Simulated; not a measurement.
# TaO3: one candidate structure, part 3 of 3

Where does TaO3 go from the start given, TiAl3 (D0_22) type (I4/mmm, No. 139)?

DFT r2SCAN, scalar-relativistic, plane waves, PAW.

**4. The relaxation**

input.yaml

```yaml
crystal:
  lattice:
    - [-1.692500268, 1.692500268, 2.9221710869]
    - [1.692500268, -1.692500268, 2.9221710869]
    - [1.692500268, 1.692500268, -2.9221710869]
  atoms:
    - { symbol: Ta, position: [0.0, 0.0, 0.0] }
    - { symbol: O, position: [0.5, 0.5, 0.0], spin: -0.85 }
    - { symbol: O, position: [0.25, 0.75, 0.5] }
    - { symbol: O, position: [0.75, 0.25, 0.5] }
basis:
  ecutwfc: 500
kpoints:
  mp_grid: { grid: [20, 20, 20] }
hamiltonian:
  xc: r2scan
scf:
  occupations: { method: gaussian, width: 0.1 }
output:
  forces: true
  stress: true
  eigenvalues: true
  populations: true
magnetization:
  spin_polarized: true
relax:
  adjacent_minimum: "off"
  f_tol: 0.01
  max_steps: 80
  cell: { stress_tol: 0.05 }
```

The run is started by

```sh
$ dft run input.yaml --threads 1 --pin off --max-ram 3072MiB --backend cpu --events-out ev --progress --plain --runs-dir out
```

What it wrote (excerpt; [...] marks lines left out):

```text
Warning: RAYON_NUM_THREADS=1 ignored (pool sized by the plan → 1); use --threads N
[...]
Pseudopotentials: kind: paw
Pseudopotential: Ta, paw, valence charge 13, recommended cutoff 500 eV (meta_gga), Ta.paw
Pseudopotential: O, paw, valence charge 6, recommended cutoff 500 eV (meta_gga), O.paw
Functional definition: r2SCAN
[...]
Crystal: 4 atoms, lattice volume = 33.483 Å³
[...]
    - { symbol: O, position: [0.5, 0.5, 6.0007501228381274e-36] }
    - { symbol: O, position: [0.24999999999999997, 0.7500000000000001, 0.5000000000000001] }
    - { symbol: O, position: [0.7500000000000001, 0.24999999999999997, 0.5000000000000001] }
--- Löwdin populations: 4 sites ---
  site symbol       q [e]    m [muB]
     0     Ta     11.1714     0.0880
     1      O      6.3998    -0.8337
     2      O      6.6420    -0.1295
     3      O      6.6420    -0.1295
  spilling = 0.004669 (of n_electrons = 31.000000)
```

Run time: 10 min. Hardware: 1 thread of Intel Xeon Platinum 8175M at 2.50GHz (Skylake/Cascade Lake), shared host; peak memory 1.2 GiB.

The steps of the relaxation:

```csv
step,E - E(step 1) (eV/cell),largest force component (eV/Å),pressure (GPa),volume (Å³)
1,0.0000,0.0000,-0.04,33.48
2,0.0000,0.0000,0.00,33.48
3,0.0000,0.0000,0.00,33.48
```

Step 1 is the start. Step 3 repeats the geometry before it on a plane-wave basis chosen anew for that cell, so its energy need not be comparable with the rows above.

Lengths and angles in the start's conventional setting:

|  | before | after | change |
| --- | --- | --- | --- |
| a (Å) | 3.385 | 3.385 | 0.0 % |
| b (Å) | 3.385 | 3.385 | 0.0 % |
| c (Å) | 5.844 | 5.845 | 0.0 % |
| volume (Å³/atom) | 8.37 | 8.37 | 0.0 % |
| shortest distance (Å) | 2.236 | 2.236 | 0.0 % |
| space group (0.01 Å) | I4/mmm | I4/mmm | same |

Forces and stress were held to the start's 16 operations: a distortion of lower symmetry was not tested.

Site by site:

| atom | moment in the atom's sphere (μB) | Löwdin electrons |
| --- | --- | --- |
| Ta1 | 0.03 | 11.17 |
| O2 | -0.77 | 6.40 |
| O3 | -0.13 | 6.64 |
| O4 | -0.13 | 6.64 |

**5. Results**

The summary covers parts 1 to 3. Changes of volume or cell count from the first structure of part 1.

Formation energies count from the elements, computed with the same settings in runs not shown here.

| quantity | value |
| --- | --- |
| cell (conventional) | a = 3.385 Å, b = 3.385 Å, c = 5.845 Å, α = 90.00°, β = 90.00°, γ = 90.00° |
| space group | I4/mmm (No. 139) |
| volume | 8.37 Å³/atom |
| gap on the mesh | none (metal) |
| formation energy from the elements | -1.494 eV/atom |
| largest moment | 0.77 μB |

What this shows: The space group stayed I4/mmm, and from the first guess the volume went from 15.58 to 8.37 Å³/atom. With -1.49 eV/atom it lies under the elements, which doesn't yet make it stable against other compounds of them. Other magnetic orders or occupations could lie lower; they were not searched in full. Spin-orbit coupling is left out for Ta. An odd count of electrons in a cell without spin polarisation forces a partly filled band, so those cells are metals by count; spin or a larger cell could change that.
